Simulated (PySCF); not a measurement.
# K⁻ at other levels of theory, part 3 of 3

PySCF 2.14.0; each run moves one setting of the base script, with the edits that it forces. The steps go on from the part before.

## (7) CCSD

Run 5 changes step after the SCF: analyze → ccsd.

input.py

```python
from pyscf import gto, scf, cc

mol = gto.M(
    atom='K 0 0 0',
    basis='crenbl',
    ecp={'K': 'crenbl'},
    charge=-1,
    spin=0,
    verbose=4,
)
mf = scf.RHF(mol)
mf.kernel()
mycc = cc.CCSD(mf)
mycc.kernel()
mf.dip_moment()
print('orbital energies (hartree):', mf.mo_energy[..., max(0, mol.nelec[1]-3):mol.nelec[0]+3].round(4))
```

Launch:

```console
OMP_NUM_THREADS=1 python input.py
```

What it wrote:

```text
PySCF version 2.14.0

[INPUT] verbose = 4
[INPUT] num. atoms = 1
[INPUT] num. electrons = 10
[INPUT] charge = -1
[INPUT] spin (= nelec alpha-beta = 2S) = 0
[INPUT] symmetry False subgroup None
[INPUT] Mole.unit = angstrom
[INPUT] Symbol           X                Y                Z      unit          X                Y                Z       unit  Magmom
[INPUT]  1 K      0.000000000000   0.000000000000   0.000000000000 AA    0.000000000000   0.000000000000   0.000000000000 Bohr   0.0

nuclear repulsion = 0
number of shells = 9
number of NR pGTOs = 17
number of NR cGTOs = 17
basis = crenbl
ecp = {'K': 'crenbl'}

******** <class 'pyscf.scf.hf.RHF'> ********
method = RHF
initial guess = minao
damping factor = 0
level_shift factor = 0
DIIS = <class 'pyscf.scf.diis.CDIIS'>
diis_start_cycle = 1
diis_space = 8
diis_damp = 0
SCF conv_tol = 1e-09
SCF conv_tol_grad = None
SCF max_cycles = 50
direct_scf = True
direct_scf_tol = 1e-13
Set gradient conv threshold to 3.16228e-05
Initial guess from minao.
init E= 0.149030034672798
  HOMO = -0.0861955478365493  LUMO = 0.0589404413002945  gap/eV = 3.94935
cycle= 1 E= -27.8602132854886  delta_E=  -28  |g|= 1.15  |ddm|= 3.42
  HOMO = 0.0133192795595594  LUMO = 0.199629892017965  gap/eV = 5.06977
cycle= 2 E= -27.9065219336363  delta_E= -0.0463  |g|= 0.0498  |ddm|=  1.3
  HOMO = 0.0051524740447737  LUMO = 0.197691408104175  gap/eV = 5.23925
cycle= 3 E= -27.9084055343622  delta_E= -0.00188  |g|= 0.013  |ddm|= 0.636
  HOMO = 0.00184231880670027  LUMO = 0.195028207208048  gap/eV = 5.25686
cycle= 4 E= -27.9085981574688  delta_E= -0.000193  |g|= 0.0034  |ddm|= 0.224
  HOMO = 0.000140144122153352  LUMO = 0.193576538391653  gap/eV = 5.26367
cycle= 5 E= -27.9086392455681  delta_E= -4.11e-05  |g|= 0.000671  |ddm|= 0.154
  HOMO = -8.63025474209245e-05  LUMO = 0.193271354986956  gap/eV = 5.26153
cycle= 6 E= -27.9086403269973  delta_E= -1.08e-06  |g|= 1.51e-05  |ddm|= 0.0285
  HOMO = -0.000100069907655875  LUMO = 0.19327745617557  gap/eV = 5.26207
cycle= 7 E= -27.9086403272255  delta_E= -2.28e-10  |g|= 2.37e-07  |ddm|= 0.000374
  HOMO = -9.92837671327518e-05  LUMO = 0.19327658814136  gap/eV = 5.26203
Extra cycle  E= -27.9086403272255  delta_E= -2.84e-14  |g|= 4.17e-08  |ddm|= 1.94e-06
converged SCF energy = -27.9086403272255

******** <class 'pyscf.cc.ccsd.CCSD'> ********
CC2 = 0
CCSD nocc = 5, nmo = 17
max_cycle = 50
direct = 0
conv_tol = 1e-07
conv_tol_normt = 1e-05
diis_space = 6
diis_start_cycle = 0
diis_start_energy_diff = 1e+09
Init t2, MP2 energy = -27.9469944909444  E_corr(MP2) -0.0383541637188444
Init E_corr(CCSD) = -0.0383541637188455
cycle = 1  E_corr(CCSD) = -0.0429012127402958  dE = -0.00454704902  norm(t1,t2) = 0.0298374
cycle = 2  E_corr(CCSD) = -0.0439764985915266  dE = -0.00107528585  norm(t1,t2) = 0.0158503
cycle = 3  E_corr(CCSD) = -0.0447454430311907  dE = -0.00076894444  norm(t1,t2) = 0.00873669
cycle = 4  E_corr(CCSD) = -0.0446072577558726  dE = 0.000138185275  norm(t1,t2) = 0.000545993
cycle = 5  E_corr(CCSD) = -0.044608228281914  dE = -9.70526041e-07  norm(t1,t2) = 9.34753e-05
cycle = 6  E_corr(CCSD) = -0.0446085202728732  dE = -2.91990959e-07  norm(t1,t2) = 2.53942e-05
cycle = 7  E_corr(CCSD) = -0.0446082443716697  dE = 2.75901204e-07  norm(t1,t2) = 5.5025e-06
cycle = 8  E_corr(CCSD) = -0.0446083118286641  dE = -6.74569943e-08  norm(t1,t2) = 6.83403e-07
CCSD converged
E(CCSD) = -27.95324863905418  E_corr = -0.04460831182866405

WARN: System has nonzero charge -1; the dipole moment is origin-dependent.
Location of origin: [0. 0. 0.]

Dipole moment(X, Y, Z, Debye):  0.00000,  0.00000, -0.00000
orbital energies (hartree): [-8.107e-01 -8.107e-01 -1.000e-04  1.933e-01  7.619e-01  7.619e-01]
```

Wall time 0.59 s (1 thread of Arm Neoverse V2, shared host).

Outcome: E(SCF) = -27.908640 Eh (no change), 7 cycles, E(CCSD) − E(SCF) = -0.04461 Eh.

## (8) CASCI

Run 6 changes step after the SCF: analyze → casci; active space: none → 6 electrons in 5 orbitals.

input.py

```python
from pyscf import gto, scf, mcscf

mol = gto.M(
    atom='K 0 0 0',
    basis='crenbl',
    ecp={'K': 'crenbl'},
    charge=-1,
    spin=0,
    verbose=4,
)
mf = scf.RHF(mol)
mf.kernel()
mc = mcscf.CASCI(mf, 5, 6)
mc.kernel()
mc.analyze()
mf.dip_moment()
print('orbital energies (hartree):', mf.mo_energy[..., max(0, mol.nelec[1]-3):mol.nelec[0]+3].round(4))
```

Launch:

```console
OMP_NUM_THREADS=1 python input.py
```

What it wrote:

```text
PySCF version 2.14.0

[INPUT] verbose = 4
[INPUT] num. atoms = 1
[INPUT] num. electrons = 10
[INPUT] charge = -1
[INPUT] spin (= nelec alpha-beta = 2S) = 0
[INPUT] symmetry False subgroup None
[INPUT] Mole.unit = angstrom
[INPUT] Symbol           X                Y                Z      unit          X                Y                Z       unit  Magmom
[INPUT]  1 K      0.000000000000   0.000000000000   0.000000000000 AA    0.000000000000   0.000000000000   0.000000000000 Bohr   0.0

nuclear repulsion = 0
number of shells = 9
number of NR pGTOs = 17
number of NR cGTOs = 17
basis = crenbl
ecp = {'K': 'crenbl'}

******** <class 'pyscf.scf.hf.RHF'> ********
method = RHF
initial guess = minao
damping factor = 0
level_shift factor = 0
DIIS = <class 'pyscf.scf.diis.CDIIS'>
diis_start_cycle = 1
diis_space = 8
diis_damp = 0
SCF conv_tol = 1e-09
SCF conv_tol_grad = None
SCF max_cycles = 50
direct_scf = True
direct_scf_tol = 1e-13
Set gradient conv threshold to 3.16228e-05
Initial guess from minao.
init E= 0.149030034672798
  HOMO = -0.0861955478365493  LUMO = 0.0589404413002945  gap/eV = 3.94935
cycle= 1 E= -27.8602132854886  delta_E=  -28  |g|= 1.15  |ddm|= 3.42
  HOMO = 0.0133192795595594  LUMO = 0.199629892017965  gap/eV = 5.06977
cycle= 2 E= -27.9065219336363  delta_E= -0.0463  |g|= 0.0498  |ddm|=  1.3
  HOMO = 0.0051524740447737  LUMO = 0.197691408104175  gap/eV = 5.23925
cycle= 3 E= -27.9084055343622  delta_E= -0.00188  |g|= 0.013  |ddm|= 0.636
  HOMO = 0.00184231880670027  LUMO = 0.195028207208048  gap/eV = 5.25686
cycle= 4 E= -27.9085981574688  delta_E= -0.000193  |g|= 0.0034  |ddm|= 0.224
  HOMO = 0.000140144122153352  LUMO = 0.193576538391653  gap/eV = 5.26367
cycle= 5 E= -27.9086392455681  delta_E= -4.11e-05  |g|= 0.000671  |ddm|= 0.154
  HOMO = -8.63025474209245e-05  LUMO = 0.193271354986956  gap/eV = 5.26153
cycle= 6 E= -27.9086403269973  delta_E= -1.08e-06  |g|= 1.51e-05  |ddm|= 0.0285
  HOMO = -0.000100069907655875  LUMO = 0.19327745617557  gap/eV = 5.26207
cycle= 7 E= -27.9086403272255  delta_E= -2.28e-10  |g|= 2.37e-07  |ddm|= 0.000374
  HOMO = -9.92837671327518e-05  LUMO = 0.19327658814136  gap/eV = 5.26203
Extra cycle  E= -27.9086403272255  delta_E= -2.84e-14  |g|= 4.17e-08  |ddm|= 1.94e-06
converged SCF energy = -27.9086403272255

******** <class 'pyscf.mcscf.casci.CASCI'> ********
CAS (3e+3e, 5o), ncore = 2, nvir = 10
natorb = False
canonicalization = True
sorting_mo_energy = False
******** <class 'pyscf.fci.direct_spin1.FCISolver'> ********
max. cycles = 200
conv_tol = 1e-08
davidson only = False
linear dependence = 1e-12
level shift = 0.001
max iter space = 12
nroots = 1
pspace_size = 400
spin = None
Density matrix diagonal elements [1.99997557e+00 1.99925480e+00 1.97243217e+00 2.74798574e-02
 8.57596371e-04]
CASCI converged
CASCI E = -27.9120786845760  E(CI) = -8.52861494823138  S^2 = 0.0000000
Natural occ [1.99997742e+00 1.99925690e+00 1.97244364e+00 2.74683846e-02
 8.53655445e-04]
Natural orbital (expansion on meta-Lowdin AOs) in CAS space

WARN: Weak orthogonality for localized orbitals 2.392332147461089e-09

               #1        #2        #3        #4        #5
0 K 3s           0.00000  -0.00000  -0.00026  -0.01967   0.00000
0 K 4s           0.00000  -0.00000  -0.96013  -0.27418   0.00000
0 K 5s          -0.00000  -0.00000  -0.20722   0.72734   0.00000
0 K 6s           0.00000  -0.00000  -0.18556   0.56513  -0.00000
0 K 7s          -0.00000   0.00000   0.02780  -0.27576   0.00000
0 K 3px          0.16318   0.19579  -0.00000  -0.00000  -0.10528
0 K 3py          0.15152  -0.13498   0.00000   0.00000   0.02394
0 K 3pz         -0.47432   0.35112  -0.00000  -0.00000   0.01145
0 K 4px          0.61755   0.74150  -0.00000  -0.00000   0.01191
0 K 4py          0.57340  -0.51096   0.00000  -0.00000  -0.00221
0 K 4pz          0.07164  -0.05222   0.00000   0.00000   0.57506
0 K 5px          0.00476   0.00497  -0.00000   0.00000  -0.53008
0 K 5py          0.00442  -0.00377  -0.00000  -0.00000   0.11988
0 K 5pz         -0.07994   0.05976  -0.00000   0.00000   0.41291
0 K 6px          0.02751   0.03363  -0.00000  -0.00000   0.42379
0 K 6py         -0.02554   0.02290  -0.00000  -0.00000   0.09582
0 K 6pz          0.04797  -0.03558   0.00000  -0.00000  -0.05235
<mo_coeff-mcscf|mo_coeff-hf>  1      1        1.00000000
<mo_coeff-mcscf|mo_coeff-hf>  2      2        1.00000000
<mo_coeff-mcscf|mo_coeff-hf>  3      3        1.00000000
<mo_coeff-mcscf|mo_coeff-hf>  4      4        1.00000000
<mo_coeff-mcscf|mo_coeff-hf>  5      5        1.00000000
<mo_coeff-mcscf|mo_coeff-hf>  6      6        1.00000000
<mo_coeff-mcscf|mo_coeff-hf>  7      7        1.00000000
<mo_coeff-mcscf|mo_coeff-hf>  8      8        0.99793951
<mo_coeff-mcscf|mo_coeff-hf>  9      9        0.99793951
<mo_coeff-mcscf|mo_coeff-hf>  10     10       1.00000000
<mo_coeff-mcscf|mo_coeff-hf>  11     12       0.96968690
<mo_coeff-mcscf|mo_coeff-hf>  12     11      -0.48707780
<mo_coeff-mcscf|mo_coeff-hf>  12     13       0.83957300
<mo_coeff-mcscf|mo_coeff-hf>  13     11       0.85880476
<mo_coeff-mcscf|mo_coeff-hf>  13     13       0.51050904
<mo_coeff-mcscf|mo_coeff-hf>  14     14       1.00000000
<mo_coeff-mcscf|mo_coeff-hf>  15     15       0.78807726
<mo_coeff-mcscf|mo_coeff-hf>  15     16       0.55066350
<mo_coeff-mcscf|mo_coeff-hf>  16     16       0.70983041
<mo_coeff-mcscf|mo_coeff-hf>  16     17       0.65112391
<mo_coeff-mcscf|mo_coeff-hf>  17     15       0.55385539
<mo_coeff-mcscf|mo_coeff-hf>  17     16      -0.43921578
<mo_coeff-mcscf|mo_coeff-hf>  17     17       0.70734271
** Largest CI components **
  [alpha occ-orbitals] [beta occ-orbitals]            CI coefficient
  [0 1 2]              [0 1 2]                         0.992888781012
  [0 1 3]              [0 1 3]                        -0.117020798464

WARN: Weak orthogonality for localized orbitals 2.392332147461089e-09

 ** Mulliken pop on meta-lowdin orthogonal AOs  **
 ** Mulliken pop  **
pop of  0 K 3s            1.52486
pop of  0 K 4s            1.82128
pop of  0 K 5s            0.10429
pop of  0 K 6s            0.18393
pop of  0 K 7s            0.36555
pop of  0 K 3px           0.13015
pop of  0 K 3py           0.13026
pop of  0 K 3pz           1.88415
pop of  0 K 4px           1.86553
pop of  0 K 4py           1.86570
pop of  0 K 4pz           0.04309
pop of  0 K 5px           0.00033
pop of  0 K 5py           0.00012
pop of  0 K 5pz           0.05380
pop of  0 K 6px           0.00393
pop of  0 K 6py           0.00372
pop of  0 K 6pz           0.01929
 ** Mulliken atomic charges  **
charge of    0K =     -1.00000
Mulliken spin population analysis on meta-Lowdin AOs:

WARN: Weak orthogonality for localized orbitals 2.392332147461089e-09

 ** Mulliken pop on meta-lowdin orthogonal AOs  **
 ** Mulliken pop  **
pop of  0 K 3s            0.00000
pop of  0 K 4s            0.00000
pop of  0 K 5s           -0.00000
pop of  0 K 6s           -0.00000
pop of  0 K 7s           -0.00000
pop of  0 K 3px           0.00000
pop of  0 K 3py          -0.00000
pop of  0 K 3pz           0.00000
pop of  0 K 4px          -0.00000
pop of  0 K 4py          -0.00000
pop of  0 K 4pz           0.00000
pop of  0 K 5px          -0.00000
pop of  0 K 5py          -0.00000
pop of  0 K 5pz          -0.00000
pop of  0 K 6px           0.00000
pop of  0 K 6py          -0.00000
pop of  0 K 6pz          -0.00000
 ** Mulliken atomic charges  **
charge of    0K =      9.00000
spop of 0 K 3s          0.00000
spop of 0 K 4s          0.00000
spop of 0 K 5s         -0.00000
spop of 0 K 6s         -0.00000
spop of 0 K 7s         -0.00000
spop of 0 K 3px         0.00000
spop of 0 K 3py        -0.00000
spop of 0 K 3pz         0.00000
spop of 0 K 4px        -0.00000
spop of 0 K 4py        -0.00000
spop of 0 K 4pz         0.00000
spop of 0 K 5px        -0.00000
spop of 0 K 5py        -0.00000
spop of 0 K 5pz        -0.00000
spop of 0 K 6px         0.00000
spop of 0 K 6py        -0.00000
spop of 0 K 6pz        -0.00000
Mulliken atomic spins:
spin of  0K =      0.00000

WARN: System has nonzero charge -1; the dipole moment is origin-dependent.
Location of origin: [0. 0. 0.]

Dipole moment(X, Y, Z, Debye):  0.00000,  0.00000, -0.00000
orbital energies (hartree): [-8.107e-01 -8.107e-01 -1.000e-04  1.933e-01  7.619e-01  7.619e-01]
```

Run time: 0.66 s. Hardware: 1 thread of Arm Neoverse V2, shared host.

Outcome: E(SCF) = -27.908640 Eh (no change), 7 cycles, E(CAS) − E(SCF) = -0.00344 Eh.

Natural occupations of the active orbitals: 2.00, 2.00, 1.97, 0.03, 0.00. All lie within 0.1 of a whole number.

## (9) Side by side

The summary covers parts 1 to 3.

```csv
run,E(SCF) (hartree),from base (eV),cycles,gap (eV),after the SCF
base,-27.908640,0,7,5.26,n/a
NEVPT2,-27.908640,0.0000,7,5.26,"NEVPT2 correlation -1.088 eV (from the SCF energy, the CASSCF gain included)"
r2scan (RKS),-28.210263,not comparable,7,2.53,n/a
CCSD(T),-27.908640,0.0000,7,5.26,CCSD(T) correlation -1.221 eV
wb97m-v (RKS),-28.144468,not comparable,7,4.31,n/a
CCSD,-27.908640,0.0000,7,5.26,CCSD correlation -1.214 eV
CASCI,-27.908640,0.0000,7,5.26,CASCI correlation -0.094 eV
```

Wall time on 1 thread of Arm Neoverse V2, shared host, start-up included: base 0.5 s; NEVPT2 0.99 s; r2scan (RKS) 0.72 s; CCSD(T) 0.62 s; wb97m-v (RKS) 12 s; CCSD 0.59 s; CASCI 0.66 s.

In words: On the same reference and core, CCSD(T) gains 1.22 eV in 0.62 s; CCSD reaches 99 % of that in 0.59 s. A lower total energy from another functional means nothing by itself. The dearest run is “wb97m-v (RKS)”, at 12 s against 0.5 s.
